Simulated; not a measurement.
# CsLiAcO3 (R3m): zero-pressure volume and bulk modulus with revPBE

An exercise on one series of results from a longer session: the logs are not shown, and one member is left open.

Method: DFT revPBE, scalar-relativistic, plane waves, PAW.

19 further runs of the same task are left out: 19 set aside as unsound or not needed.

## The structure to begin with

It takes space group R3m (No. 160, trigonal). Conventional cell: a = 6.483 Å, b = 6.483 Å, c = 9.581 Å, α = 90.00°, β = 90.00°, γ = 120.00°. Ac (site symmetry 3m) has 6 O at 2.38 to 2.58 Å and 1 Li at 2.71 Å as nearest neighbours. Around Cs (site symmetry 3m) lie 1 Li at 3.01 Å and 9 O at 3.25 to 3.30 Å. Li (site symmetry 3m) has 3 O at 1.93 Å as nearest neighbours. O (site symmetry m) has 1 Li at 1.93 Å and 2 Ac at 2.38 to 2.58 Å as nearest neighbours.

Coordinates:

```
CELL_PARAMETERS angstrom
3.24141 1.87143 3.19380
-3.24141 1.87143 3.19380
0.00000 -3.74285 3.19380
ATOMIC_POSITIONS crystal
Ac 0.53712 0.53712 0.53712
Cs 0.94060 0.94060 0.94060
Li 0.25427 0.25427 0.25427
O 0.49500 0.02849 0.49500
O 0.49500 0.49500 0.02849
O 0.02849 0.49500 0.49500
```

An earlier run at PBE left this cell at 19.374 Å³/atom and -0.01 GPa (6×6×6 mesh), no gap.

Set-up of the first run:

input.yaml reads:

```yaml
crystal:
  lattice:
    - [3.2414065142, 1.8714269235, 3.1937996728]
    - [-3.2414065142, 1.8714269235, 3.1937996728]
    - [0.0, -3.7428538471, 3.1937996728]
  atoms:
    - { symbol: Ac, position: [0.5371240107, 0.5371240107, 0.5371240107] }
    - { symbol: Cs, position: [0.9406047792, 0.9406047792, 0.9406047792] }
    - { symbol: Li, position: [0.2542746324, 0.2542746324, 0.2542746324] }
    - { symbol: O, position: [0.4949957813, 0.0284903546, 0.4949957813] }
    - { symbol: O, position: [0.4949957813, 0.4949957813, 0.0284903546] }
    - { symbol: O, position: [0.0284903546, 0.4949957813, 0.4949957813] }
basis:
  ecutwfc: 600
  ecutrho_ratio: 5
kpoints:
  mp_grid: { grid: [6, 6, 6] }
hamiltonian:
  xc: revpbe
scf:
  occupations: { method: gaussian, width: 0.05 }
output:
  forces: true
  stress: true
  eigenvalues: true
relax:
  f_tol: 0.02
  max_steps: 40
  cell: { stress_tol: 0.2, fix: [volume] }
```

Command:

```bash
$ dft run input.yaml --threads 8 --pin off --max-ram 12288MiB --backend cpu --events-out ev --progress --plain --runs-dir out
```

Steps of the session up to this table: At the given cell; Stepping to 19.599 Å³/atom; Stepping to 20.065 Å³/atom; Stepping to 20.172 Å³/atom; Volume × 0.98 of the new zero; Volume × 1.02 of the new zero; Volume × 0.96 of the new zero; Volume × 1.04 of the new zero.

One of the session's tables, all rows but one given; the rest of the session is left out.

It belongs to the step «Energy and pressure against volume». 

```
volume (Å³/atom)  energy (meV/atom)  pressure (GPa)
          19.365               3.90            1.74
          19.769                  ?               ?
          20.172               0.00           -0.02
          20.576               0.98           -0.73
          20.979               3.70           -1.41
```

Estimate the missing values for volume (Å³/atom) = 19.769.

Worked estimate for «energy (meV/atom)». A straight line through the neighbours (19.365, 3.90) and (20.172, 0.00) gives 3.90 + (0.00 − 3.90) × (19.769 − 19.365) / (20.172 − 19.365) = 1.95; a parabola fitted to 3 rows on both sides gives 0.97.

As computed: energy (meV/atom): 0.90; pressure (GPa): 0.80. In «energy (meV/atom)» the line misses by +1.05 and the parabola by +0.07.

Wall-clock times with 6 atoms in the input, where recorded: revPBE fixed-volume relaxation (8 runs), 10 to 17 s each; PBE fixed-volume relaxation, 17 s. They ran on 8 threads of Arm Neoverse V2. This isn't a like-for-like benchmark. The hosts were shared with other jobs. The program was a development build.
